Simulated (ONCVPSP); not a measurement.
**Pseudopotential generation for P: ONCV, PBE**

Aim: build the potential from the settings below, then test how well it stands in for the atom: other configurations, scattering, ghost states and the plane-wave cutoff that it needs.

Program: ONCVPSP 4.0.1. Reference atom: PBE, scalar-relativistic, spherical and spin-unpolarised. All values are calculated.

### Step 1. Starting point

The settings as typed:

| Property | Result |
| --- | --- |
| element | phosphorus (P, Z = 15) |
| type | optimised norm-conserving Vanderbilt (ONCV) |
| frozen core | [He] |
| valence charge | 13 |
| reference configuration | 2s2 2p6 3s2 3p3 |
| partial waves | 2s+3s: rc 0.95 bohr, ncon 3, nbas 8, qcut 12.7 1/bohr, 2 projectors; 2p+3p: rc 0.95 bohr, ncon 3, nbas 6, qcut 18.2 1/bohr, 3 projectors, debl 1.3 Ha; d scattering state at 0.19 Ha: rc 0.80 bohr, ncon 4, nbas 9, qcut 11.8 1/bohr, 1 projector |
| local potential | polynomial inside 0.70 bohr (lpopt 5, dvloc0 -1 Ha) |
| core correction | polynomial model core, fcfact 0.7 |

The outer shells as boxes (Hund's rule for the drawing; the calculation is spin-unpolarised):

```
[He] core
2s [↑↓]
2p [↑↓][↑↓][↑↓]
3s [↑↓]
3p [↑ ][↑ ][↑ ]
```

An earlier all-electron run gives the scale for the radii.

All-electron outer shells of the reference configuration (PBE, scalar-relativistic, ld1.x):

| shell | level (eV) | outermost node (bohr) | outermost maximum (bohr) |
| --- | --- | --- | --- |
| 1s | -2084.17 | – | 0.07 |
| 2s | -173.99 | 0.14 | 0.42 |
| 2p | -124.49 | – | 0.36 |
| 3s | -13.97 | 0.65 | 1.58 |
| 3p | -5.51 | 0.64 | 1.83 |

### Step 2. Generation

Input file P.dat:

```
# ATOM AND REFERENCE CONFIGURATION
# atsym  z   nc   nv     iexc    psfile
  P 15.00    1    4        4      upf
#
#   n    l    f
    1    0    2.00
    2    0    2.00
    2    1    6.00
    3    0    2.00
    3    1    3.00
#
# PSEUDOPOTENTIAL AND OPTIMIZATION
# lmax
    2
#
#   l,   rc,      ep,       ncon, nbas, qcut
    0    0.95    0.00    3    8   12.70
    1    0.95    0.00    3    6   18.20
    2    0.80    0.19    4    9   11.80
#
# LOCAL POTENTIAL
# lloc, lpopt,  rc(5),   dvloc0
    4    5    0.70   -1.00
#
# VANDERBILT-KLEINMAN-BYLANDER PROJECTORs
# l, nproj, debl
    0    2    2.60
    1    3    1.30
    2    1    4.00
#
# MODEL CORE CHARGE
# icmod, fcfact, rcfact
    1    0.70    0.00
#
# LOG DERIVATIVE ANALYSIS
# epsh1, epsh2, depsh
   -8.00    5.00    0.04
#
# OUTPUT GRID
# rlmax, drl
    6.00    0.01
#
# TEST CONFIGURATIONS
# ncnf
    4
# nvcnf
#   n    l    f
    4
    2    0    2.00
    2    1    6.00
    3    0    2.00
    3    1    2.00
#
    4
    2    0    2.00
    2    1    6.00
    3    0    2.00
    3    1    1.00
#
    4
    2    0    2.00
    2    1    6.00
    3    0    2.00
    3    1    0.00
#
    4
    2    0    2.00
    2    1    6.00
    3    0    0.00
    3    1    5.00
#
```

Started as:

```
$ oncvpsp.x < P.dat > P.out
```

The output, P.out (without the consistency checks and plot data):

```text
ONCVPSP  (Optimized Norm-Conservinng Vanderbilt PSeudopotential)
scalar-relativistic version 4.0.1

#   n    l    f        energy (Ha)
    1    0    2.00    -7.6591891E+01
    2    0    2.00    -6.3940627E+00
    2    1    6.00    -4.5750485E+00
    3    0    2.00    -5.1336413E-01
    3    1    3.00    -2.0237180E-01

Reference configufation results
  iterations    26
  all-electron total energy (Ha)   -3.41902143D+02

Begin loop to  construct optimized pseudo wave functions
and semi-local pseudopoentials for all angular momenta

Calculating optimized projector #   1

 for l=   0

    Fraction of norm inside rc  0.954152
    Optimizing pswf for qcut=  12.68 a_B^-1,  ecut=  80.37 Ha
    Residual kinetic energy error=  2.63D-08 Ha

    Energy error per electron        Cutoff
         Ha          eV             Ha
         0.01000     0.27211       29.98
         0.00100     0.02721       39.09
         0.00010     0.00272       47.26
         0.00001     0.00027       54.56

Calculating optimized projector #   2

 for l=   0

    Fraction of norm inside rc  0.061747
    Optimizing pswf for qcut=  12.68 a_B^-1,  ecut=  80.37 Ha
    Residual kinetic energy error=  3.38D-07 Ha

    Energy error per electron        Cutoff
         Ha          eV             Ha
         0.01000     0.27211       22.01
         0.00100     0.02721       30.37
         0.00010     0.00272       37.82
         0.00001     0.00027       64.11

   Wellstate for l =  1  n =  4
     eigenvalue =   1.0976
     asymptotic potential =   1.5976
     half-point radius =  3.3312

Calculating optimized projector #   1

 for l=   1

    Fraction of norm inside rc  0.950606
    Optimizing pswf for qcut=  18.18 a_B^-1,  ecut= 165.28 Ha
    Residual kinetic energy error=  1.89D-07 Ha

    Energy error per electron        Cutoff
         Ha          eV             Ha
         0.01000     0.27211       84.80
         0.00100     0.02721      100.04
         0.00010     0.00272      112.58
         0.00001     0.00027      122.29

Calculating optimized projector #   2

 for l=   1

    Fraction of norm inside rc  0.038828
    Optimizing pswf for qcut=  18.18 a_B^-1,  ecut= 165.28 Ha
    Residual kinetic energy error=  1.52D-08 Ha

    Energy error per electron        Cutoff
         Ha          eV             Ha
         0.01000     0.27211       70.80
         0.00100     0.02721       95.11
         0.00010     0.00272      115.28
         0.00001     0.00027      131.97

Calculating optimized projector #   3

 for l=   1

    Fraction of norm inside rc  0.042540
    Optimizing pswf for qcut=  18.18 a_B^-1,  ecut= 165.28 Ha
    Residual kinetic energy error=  2.00D-08 Ha

    Energy error per electron        Cutoff
         Ha          eV             Ha
         0.01000     0.27211       73.63
         0.00100     0.02721       98.76
         0.00010     0.00272      119.60
         0.00001     0.00027      136.18

   Wellstate for l =  2  n =  3
     eigenvalue =   0.1900
     asymptotic potential =   0.6900
     half-point radius =  6.9967

Calculating optimized projector #   1

 for l=   2

    Fraction of norm inside rc  0.006471
    Optimizing pswf for qcut=  11.82 a_B^-1,  ecut=  69.80 Ha
    Residual kinetic energy error=  1.62D-05 Ha

    Energy error per electron        Cutoff
         Ha          eV             Ha
         0.01000     0.27211       12.72
         0.00100     0.02721       32.05
         0.00010     0.00272       53.43
         0.00001     0.00027       76.97

Construct Vanderbilt / Kleinmman-Bylander projectors

B matrix Hermiticity error, ll=   0
   1   2    7.8063E-04

  Orthonormal projector coefficients  8.4973E+00  1.4573E+00

B matrix Hermiticity error, ll=   1
   1   2    4.1354E-04
   1   3   -5.2065E-04
   2   3    3.5579E-05

  Orthonormal projector coefficients -2.6562E+01 -1.1316E+01 -2.6471E+00

Model core correction analysis
  based on d2Exc/dn_idn_j

d2excae - all-electron derivatives

   -9.066329D-02   -8.122434D-02   -4.210622D-03   -2.219742D-03
   -8.129034D-02   -8.919418D-02   -4.182688D-03   -3.098046D-03
   -5.026502D-03   -4.896123D-03   -2.803454D-04   -1.586272D-04
   -2.656122D-03   -3.479859D-03   -1.611131D-04   -1.407873D-04

d2excps - pseudofunction derivatives with no core correction

   -9.410827D-02   -8.425852D-02   -5.152493D-03   -2.891634D-03
   -8.432418D-02   -8.782699D-02   -4.080917D-03   -2.947982D-03
   -5.969503D-03   -4.794429D-03   -3.723251D-04   -1.899626D-04
   -3.328229D-03   -3.329871D-03   -1.924416D-04   -1.366509D-04

rms 2nd derivative error    1.476973E-03

Polynomial model core charge

d2excps - pseudofunction derivatives with core correction

   -8.279088D-02   -8.302084D-02   -4.046440D-03   -2.781811D-03
   -8.308464D-02   -8.785056D-02   -3.942908D-03   -2.921410D-03
   -4.862309D-03   -4.656391D-03   -2.648911D-04   -1.789710D-04
   -3.218235D-03   -3.303295D-03   -1.814498D-04   -1.337929D-04

rms 2nd derivative error    2.107890E-03

Pseudoatom total energy -123.176520

Diagnostic tests using Vanderbilt-Kleinman-Bylander pseudopotentials
  1 or more projectors used as specified by nproj input data

   l    rcore       rmatch      e in        delta e   norm test  slope test

   0   0.9515151   0.9804051  -6.3940627   0.0000223   1.0002191   1.0001963
   0   0.9515151   0.9804051  -0.5133641   0.0000200   1.0000668   1.0000457

   1   0.9515151   0.9804051  -4.5750485  -0.0000101   1.0002055   1.0002107
   1   0.9515151   0.9804051  -0.2023718   0.0000116   1.0000486   1.0000774
   1   0.9515151   0.9804051   1.0976282  -0.0001233   1.0003375   1.0003375

   2   0.8047708   0.8292054   0.1900000   0.0001363   1.0000057   1.0000057

 Testing for bound ghosts
   n   l    E NL Schr. Eq   E Basis Diag.   E Cutoff

   1   0       -6.394040       -6.394039    291.50
   2   0       -0.513344       -0.309614    291.50

   2   1       -4.575059       -4.575035    247.09
   3   1       -0.202360        0.124823    247.09

 Testing for highly-localized positive-energy ghosts
       l    <radius>/rc     E Basis Diag.   E Cutoff

Test configuration 0

   n   l     f        eae           eps        diff
   1   0  2.0000  -76.59189075
   2   0  2.0000   -6.39406272   -6.39404040    2.23D-05
   2   1  6.0000   -4.57504848   -4.57505862   -1.01D-05
   3   0  2.0000   -0.51336413   -0.51334411    2.00D-05
   3   1  3.0000   -0.20237180   -0.20236018    1.16D-05

    Total energies and differences
      AE_ref= -3.41902143D+02  AE_tst= -3.41902143D+02  dif=  0.00D+00
      PS_ref= -1.23176520D+02  PS_tst= -1.23176520D+02  dif= -7.11D-14
      PSP excitation error=  7.11D-14

Test configuration 1

   n   l     f        eae           eps        diff
   1   0  2.0000  -76.99054902
   2   0  2.0000   -6.78485345   -6.78463969    2.14D-04
   2   1  6.0000   -4.96658816   -4.96554878    1.04D-03
   3   0  2.0000   -0.85579034   -0.85576919    2.12D-05
   3   1  2.0000   -0.52239719   -0.52234512    5.21D-05

    Total energies and differences
      AE_ref= -3.41902143D+02  AE_tst= -3.41544589D+02  dif=  3.58D-01
      PS_ref= -1.23176520D+02  PS_tst= -1.22818972D+02  dif=  3.58D-01
      PSP excitation error=  6.10D-06

Test configuration 2

   n   l     f        eae           eps        diff
   1   0  2.0000  -77.48150135
   2   0  2.0000   -7.25895834   -7.25860974    3.49D-04
   2   1  6.0000   -5.44219278   -5.43922157    2.97D-03
   3   0  2.0000   -1.24787342   -1.24783171    4.17D-05
   3   1  1.0000   -0.89209700   -0.89191646    1.81D-04

    Total energies and differences
      AE_ref= -3.41902143D+02  AE_tst= -3.40840950D+02  dif=  1.06D+00
      PS_ref= -1.23176520D+02  PS_tst= -1.22115401D+02  dif=  1.06D+00
      PSP excitation error=  7.42D-05

Test configuration 3

   n   l     f        eae           eps        diff
   1   0  2.0000  -78.05541584
   2   0  2.0000   -7.80532563   -7.80491165    4.14D-04
   2   1  6.0000   -5.99094681   -5.98500989    5.94D-03
   3   0  2.0000   -1.67625132   -1.67614396    1.07D-04

    Total energies and differences
      AE_ref= -3.41902143D+02  AE_tst= -3.39748055D+02  dif=  2.15D+00
      PS_ref= -1.23176520D+02  PS_tst= -1.21022757D+02  dif=  2.15D+00
      PSP excitation error=  3.25D-04

Test configuration 4

   n   l     f        eae           eps        diff
   1   0  2.0000  -76.70440325
   2   0  2.0000   -6.50373138   -6.50796153   -4.23D-03
   2   1  6.0000   -4.68380435   -4.68795164   -4.15D-03
   3   1  5.0000   -0.24225487   -0.24228150   -2.66D-05

    Total energies and differences
      AE_ref= -3.41902143D+02  AE_tst= -3.41270039D+02  dif=  6.32D-01
      PS_ref= -1.23176520D+02  PS_tst= -1.22544341D+02  dif=  6.32D-01
      PSP excitation error= -7.42D-05
```

Wall time 3 s (1 thread, shared host).

All-electron and pseudo partial waves u(r) = r·R(r), from the program's wave files:

| r (bohr) | 2p AE | 2p PS | 2s AE | 2s PS |
| --- | --- | --- | --- | --- |
| 0.047 | 0.1695 | 0.0555 | -0.6624 | 0.2519 |
| 0.095 | 0.4913 | 0.2153 | -0.4597 | 0.4988 |
| 0.142 | 0.8009 | 0.4472 | 0.0060 | 0.7212 |
| 0.190 | 1.0539 | 0.7226 | 0.4915 | 0.9202 |
| 0.237 | 1.2270 | 0.9894 | 0.8806 | 1.0814 |
| 0.285 | 1.3328 | 1.2222 | 1.1651 | 1.2080 |
| 0.332 | 1.3772 | 1.3850 | 1.3376 | 1.2927 |
| 0.380 | 1.3763 | 1.4744 | 1.4252 | 1.3404 |
| 0.427 | 1.3420 | 1.4883 | 1.4437 | 1.3516 |
| 0.475 | 1.2831 | 1.4401 | 1.4128 | 1.3311 |
| 0.522 | 1.2103 | 1.3504 | 1.3492 | 1.2850 |
| 0.570 | 1.1269 | 1.2351 | 1.2629 | 1.2173 |
| 0.617 | 1.0411 | 1.1149 | 1.1663 | 1.1366 |
| 0.665 | 0.9528 | 0.9965 | 1.0626 | 1.0452 |
| 0.712 | 0.8680 | 0.8905 | 0.9609 | 0.9516 |
| 0.760 | 0.7850 | 0.7943 | 0.8601 | 0.8558 |
| 0.807 | 0.7081 | 0.7111 | 0.7666 | 0.7650 |
| 0.855 | 0.6348 | 0.6353 | 0.6777 | 0.6772 |
| 0.902 | 0.5685 | 0.5684 | 0.5979 | 0.5977 |
| 0.950 | 0.5063 | 0.5062 | 0.5238 | 0.5237 |
| 0.997 | 0.4509 | 0.4508 | 0.4585 | 0.4584 |
| 1.045 | 0.3997 | 0.3997 | 0.3991 | 0.3990 |
| 1.092 | 0.3546 | 0.3546 | 0.3475 | 0.3474 |
| 1.140 | 0.3133 | 0.3132 | 0.3010 | 0.3009 |
| 1.187 | 0.2772 | 0.2771 | 0.2611 | 0.2610 |
| 1.235 | 0.2443 | 0.2442 | 0.2253 | 0.2252 |

Densities times 4π (e/bohr³); a dash where the program caps the true core:

| r (bohr) | pseudo valence | true core | model core |
| --- | --- | --- | --- |
| 0.047 | 71.68 | – | 1201 |
| 0.142 | 118.1 | 393.9 | 367.1 |
| 0.237 | 153.1 | 26.28 | 26.28 |
| 0.332 | 139.6 | 1.846 | 1.846 |
| 0.427 | 95.21 | 0.134 | 0.134 |
| 0.522 | 52.91 | 0.01006 | 0.01006 |
| 0.617 | 26.43 | 0.0007768 | 0.0007768 |
| 0.712 | 13.05 | 6.117e-05 | 6.117e-05 |
| 0.807 | 6.831 | 4.878e-06 | 4.878e-06 |
| 0.902 | 3.951 | 3.937e-07 | 3.937e-07 |
| 0.997 | 2.597 | 0 | 0 |
| 1.092 | 1.954 | 0 | 0 |
| 1.187 | 1.631 | 0 | 0 |

### Step 3. Transferability, from the output's test configurations

Excitation and ionisation energies from 2s2 2p6 3s2 3p3, with the error of the potential.

| valence configuration | charge | ΔE all-electron (eV) | error AE − PS (meV) |
| --- | --- | --- | --- |
| 2s2 2p6 3s2 3p2 | +1 | 9.730 | +0.2 |
| 2s2 2p6 3s2 3p1 | +2 | 28.877 | +2.0 |
| 2s2 2p6 3s2 3p0 | +3 | 58.616 | +8.8 |
| 2s2 2p6 3s0 3p5 | 0 | 17.200 | -2.0 |

### Step 4. Does it scatter like the atom?

Taken from the files of the generation run. The phase is arctan(r·R′/R) of the radial function R, unwrapped, with energies in Ha. A pole is an energy at which the radial function vanishes at the test radius. The pseudo phase is shifted by a multiple of π to meet the all-electron one at the reference energy. Levels narrower than the energy grid can be missing from the poles. The last column is the largest difference on the grid between −0.5 and +0.5 Ha.

```tsv
channel	radius (bohr)	reference (Ha)	poles AE	poles PS	window around the reference with phases within 0.05 rad (Ha)	largest difference near zero (rad)
s	0.96	-0.51	-5.55	-5.55	the whole range	0.000
p	0.96	-0.20	-3.87	-3.87	the whole range	0.000
d	0.81	0.19	none	none	the whole range	0.000
```

Phases (rad) along the scan:

| E (Ha) | s AE | s PS | d AE | d PS |
| --- | --- | --- | --- | --- |
| -7.96 | 0.454 | 0.454 | 1.170 | 1.171 |
| -7.24 | -0.509 | -0.509 | 1.149 | 1.149 |
| -6.52 | -1.240 | -1.240 | 1.123 | 1.124 |
| -5.80 | -1.515 | -1.515 | 1.094 | 1.094 |
| -5.08 | -1.651 | -1.651 | 1.060 | 1.060 |
| -4.36 | -1.741 | -1.741 | 1.018 | 1.019 |
| -3.64 | -1.813 | -1.813 | 0.969 | 0.969 |
| -2.92 | -1.881 | -1.881 | 0.908 | 0.908 |
| -2.20 | -1.952 | -1.952 | 0.831 | 0.831 |
| -1.48 | -2.034 | -2.034 | 0.733 | 0.733 |
| -0.76 | -2.138 | -2.138 | 0.606 | 0.607 |
| -0.04 | -2.277 | -2.277 | 0.442 | 0.442 |
| 0.68 | -2.473 | -2.473 | 0.233 | 0.233 |
| 1.40 | -2.753 | -2.753 | -0.018 | -0.017 |
| 2.12 | -3.119 | -3.119 | -0.286 | -0.285 |
| 2.84 | -3.504 | -3.505 | -0.539 | -0.537 |
| 3.56 | -3.819 | -3.819 | -0.750 | -0.748 |
| 4.28 | -4.041 | -4.041 | -0.918 | -0.914 |
| 5.00 | -4.194 | -4.194 | -1.047 | -1.043 |

### Step 5. Convergence and ghost test

From the same output: the cutoffs (Ha) at which the residual kinetic energy of the hardest occupied pseudo-wave falls to 1 and 0.1 mHa per electron are 100 Ha and 115 Ha.

The program's own ghost test: no bound ghost flagged; no localised positive-energy state flagged.

Cutoff (Ha) at which the first wave of each channel reaches a given error (Ha per electron):

| error | s | p | d |
| --- | --- | --- | --- |
| 1.0e-02 | 30.0 | 84.8 | 12.7 |
| 3.2e-03 | 34.6 | 92.6 | 21.7 |
| 1.0e-03 | 39.1 | 100.0 | 32.0 |
| 3.2e-04 | 43.5 | 107.1 | 43.0 |
| 1.0e-04 | 47.3 | 112.6 | 53.4 |
| 3.2e-05 | 51.3 | 117.7 | 63.6 |
| 1.0e-05 | 54.6 | 122.3 | 77.0 |

### Step 6. What came out

| quantity | value |
| --- | --- |
| cutoffs for 1 and 0.1 mHa per electron, occupied waves | 100 Ha and 115 Ha |
| bound ghosts | none found |
| GHOST(+) flags | none at low energy |
| largest test error (AE − PS) | +8.8 meV, for 2s2 2p6 3s2 3p0 |
| largest phase difference near zero energy, channels read | 0.000 rad |
| rms error of d²Exc/dn², without and with the model core | 1.48 and 2.11 mHa |

In words: The worst unpolarised test, 2s2 2p6 3s2 3p0, is off by 8.8 meV on 58.6 eV; by total energies transferability rates as good. It counts as very hard, with 100 Ha needed at the looser tolerance. No bound ghost shows below the valence levels. Near zero energy the phases of the channels with partial waves agree within 0.001 rad.
